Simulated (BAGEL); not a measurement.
# GeSiH3ClO (SMILES [SiH3][O][Ge][Cl]), step by step

We compute a single-point energy (HF/cc-pVDZ), then the energy (NEVPT2(2,2)/cc-pVDZ) of GeSiH3ClO. 

The results are computed with BAGEL 1.2.2.

2 further runs of the same task are left out: 2 set aside as unsound or not needed.

**1. The molecule**

GeSiH3ClO: 7 atoms, total charge 0, spin state singlet. SMILES: `[SiH3][O][Ge][Cl]`. The Ge3–Cl4 distance was set to 6.188 Å, away from the relaxed value. At this shape a bond of the SMILES string is far longer than usual.

Bond lengths: Si1–O2 1.655 Å, O2–Ge3 1.768 Å, Si1–H5 1.484 Å, Si1–H6 1.484 Å, Si1–H7 1.484 Å. Angles: Si1–O2–Ge3 138.4°, O2–Si1–H5 107.2°, O2–Si1–H6 110.4°, O2–Si1–H7 110.5°, H5–Si1–H6 109.5°, H5–Si1–H7 109.5°, H6–Si1–H7 109.7°.

**2. A single-point energy at HF/cc-pVDZ (density fitting with svp-jkfit) (run 1)**

input.json

```json
{ "bagel" : [

{
  "title" : "molecule",
  "basis" : "cc-pvdz.json",
  "df_basis" : "svp-jkfit",
  "geometry" : [
    { "atom" : "Si", "xyz" : [  3.98264127, -2.89741124, -6.26531894 ] },
    { "atom" : "O", "xyz" : [  4.45526178, -5.96575955, -5.88661782 ] },
    { "atom" : "Ge", "xyz" : [  3.77892880, -8.34001145, -3.63652092 ] },
    { "atom" : "Cl", "xyz" : [ -1.87423037, -1.88046647,  4.30404022 ] },
    { "atom" : "H", "xyz" : [  5.13820880, -2.17704764, -8.71648269 ] },
    { "atom" : "H", "xyz" : [  1.23630229, -2.32879265, -6.32030997 ] },
    { "atom" : "H", "xyz" : [  5.20397127, -1.45441637, -4.19304527 ] }
  ]
},
{ "title" : "hf" },
{ "title" : "print", "file" : "orbitals.molden", "orbitals" : "true" }

]}
```

The basis set cc-pVDZ is read from a file made from the Basis Set Exchange's data (not shown).

Launch:

```sh
$ BAGEL_NUM_THREADS=1 BAGEL input.json > input.out
```

What it wrote:

```text
* using 1 threads per process

  ===============================================================
  ===============================================================

  *** Geometry ***

  { "atom" : "Si", "xyz" : [      3.982641,     -2.897411,     -6.265319 ] },
  { "atom" : "O", "xyz" : [      4.455262,     -5.965760,     -5.886618 ] },
  { "atom" : "Ge", "xyz" : [      3.778929,     -8.340011,     -3.636521 ] },
  { "atom" : "Cl", "xyz" : [     -1.874230,     -1.880466,      4.304040 ] },
  { "atom" : "H", "xyz" : [      5.138209,     -2.177048,     -8.716483 ] },
  { "atom" : "H", "xyz" : [      1.236302,     -2.328793,     -6.320310 ] },
  { "atom" : "H", "xyz" : [      5.203971,     -1.454416,     -4.193045 ] },

  Number of auxiliary basis functions:      653

  Since a DF basis is specified, we compute 2- and 3-index integrals:
    o Being stored without compression. Storage requirement is 0.044 GB

  Number of basis functions:       92
  Number of electrons      :       74

    * METHOD: MOLECULE                             1.07

  *** RHF ***

  === Nuclear Repulsion ===
   301.2353803620

      * DIIS with orbital gradients will be used.

  === RHF iteration (cc-pvdz.json) ===
      0      -2900.00369935          0.01424259           0.26
      1      -2896.65253155          0.01791260           0.22
      2      -2900.09644897          0.00876098           0.21
      3      -2900.24032022          0.00413367           0.22
      4      -2900.28533708          0.00169626           0.22
      5      -2900.29378741          0.00038581           0.26
      6      -2900.29440685          0.00011441           0.21
      7      -2900.29462356          0.00012436           0.22
      8      -2900.29437558          0.00010862           0.31
      9      -2900.29410745          0.00008222           0.22
[... 39 lines of this table left out ...]
     49      -2900.29396467          0.00000002           0.22
     50      -2900.29396467          0.00000002           0.22
     51      -2900.29396467          0.00000001           0.21
     52      -2900.29396467          0.00000001           0.29
    * SCF iteration converged.

    * Permanent dipole moment:
           (   -5.299267,     5.600900,     7.630484) a.u.

    * METHOD: HF                                  12.36

    * METHOD: PRINT                                0.04

  ===============================================================
```

Run time: 14 s. Hardware: 1 thread of Intel Xeon Platinum 8259CL at 2.50GHz (Skylake/Cascade Lake), shared host; peak memory 0.2 GiB.

**3. A single-point energy at NEVPT2(2,2)/cc-pVDZ (density fitting with svp-jkfit) (run 2)**

nevpt2.json

```json
{ "bagel" : [

{
  "title" : "molecule",
  "basis" : "cc-pvdz.json",
  "df_basis" : "svp-jkfit",
  "geometry" : [
    { "atom" : "Si", "xyz" : [  3.98264127, -2.89741124, -6.26531894 ] },
    { "atom" : "O", "xyz" : [  4.45526178, -5.96575955, -5.88661782 ] },
    { "atom" : "Ge", "xyz" : [  3.77892880, -8.34001145, -3.63652092 ] },
    { "atom" : "Cl", "xyz" : [ -1.87423037, -1.88046647,  4.30404022 ] },
    { "atom" : "H", "xyz" : [  5.13820880, -2.17704764, -8.71648269 ] },
    { "atom" : "H", "xyz" : [  1.23630229, -2.32879265, -6.32030997 ] },
    { "atom" : "H", "xyz" : [  5.20397127, -1.45441637, -4.19304527 ] }
  ]
},
{
  "title" : "hf"
},
{
  "title" : "nevpt2",
  "nstate" : 1,
  "nact" : 2,
  "nclosed" : 36,
  "active" : [37, 38],
  "maxiter" : 200,
  "natocc" : true,
  "ncore" : 20
},
{
  "title" : "print",
  "file" : "orbitals.molden",
  "orbitals" : true
}

]}
```

The basis set cc-pVDZ is read from a file made from the Basis Set Exchange's data (not shown).

Launch:

```sh
$ BAGEL_NUM_THREADS=1 BAGEL nevpt2.json > nevpt2.out
```

What it wrote:

```text
* using 1 threads per process

  ===============================================================
  ===============================================================

  *** Geometry ***

  { "atom" : "Si", "xyz" : [      3.982641,     -2.897411,     -6.265319 ] },
  { "atom" : "O", "xyz" : [      4.455262,     -5.965760,     -5.886618 ] },
  { "atom" : "Ge", "xyz" : [      3.778929,     -8.340011,     -3.636521 ] },
  { "atom" : "Cl", "xyz" : [     -1.874230,     -1.880466,      4.304040 ] },
  { "atom" : "H", "xyz" : [      5.138209,     -2.177048,     -8.716483 ] },
  { "atom" : "H", "xyz" : [      1.236302,     -2.328793,     -6.320310 ] },
  { "atom" : "H", "xyz" : [      5.203971,     -1.454416,     -4.193045 ] },

  Number of auxiliary basis functions:      653

[... 21 lines left out ...]
    * SCF iteration converged.
[... 1 line left out ...]
    * Permanent dipole moment:
[... 22 lines left out ...]
      0  0     -2900.31256714     1.60e-02      0.08

      1  0     -2900.36838440     7.43e-04      1.99
[... 13 lines of this table left out ...]
      8  0     -2900.36862789     5.88e-09      2.07

    * Second-order optimization converged. *

     guess   0:   closed 1.                   open ..

  === FCI iteration ===

      0  0     -2900.19645462     1.14e-01      0.00
      1  0     -2900.33879625     3.01e-02      0.00
      2  0 *   -2900.36862789     3.88e-16      0.00

     * ci vector, state   0, <S^2> = 0.0000
       2.     0.7152003780
       .2    -0.6989194655

  === DF-NEVPT2 calculation ===

    * 3-index integral transformation done
    * assembly done

      NEVPT2 correlation energy:   -0.4791329295      0.42

          (+0)     -0.4019381821
          (+0)'    -0.0147531788
          (+1)     -0.0190543552
          (+1)'    -0.0000000000
          (+2)     -0.0000030727
          (-1)     -0.0433797216
          (-1)'     0.0000000000
          (-2)     -0.0000044191

      NEVPT2 total energy:       -2900.8477608230

    * METHOD: NEVPT2                              20.23

    * METHOD: PRINT                                0.04

  ===============================================================
```

Run time: 37 s. Hardware: 1 thread of Intel Xeon Platinum 8259CL at 2.50GHz (Skylake/Cascade Lake), shared host; peak memory 0.21 GiB.

**4. Results**

| quantity | value |
| --- | --- |
| run 1, HF/cc-pVDZ: total energy | -2900.29396 Eh |
| run 1, HF/cc-pVDZ: dipole moment | 27.57 D |
| run 1, HF/cc-pVDZ: HOMO energy | -5.58 eV |
| run 1, HF/cc-pVDZ: LUMO energy | -3.55 eV |
| run 1, HF/cc-pVDZ: HOMO–LUMO gap | 2.03 eV |
| run 2, NEVPT2(2,2)/cc-pVDZ: total energy | -2900.84776 Eh |

In words: One bond (run 1, HF/cc-pVDZ) is far stretched, which a spin-restricted single reference describes badly; a broken-symmetry solution may lie lower.
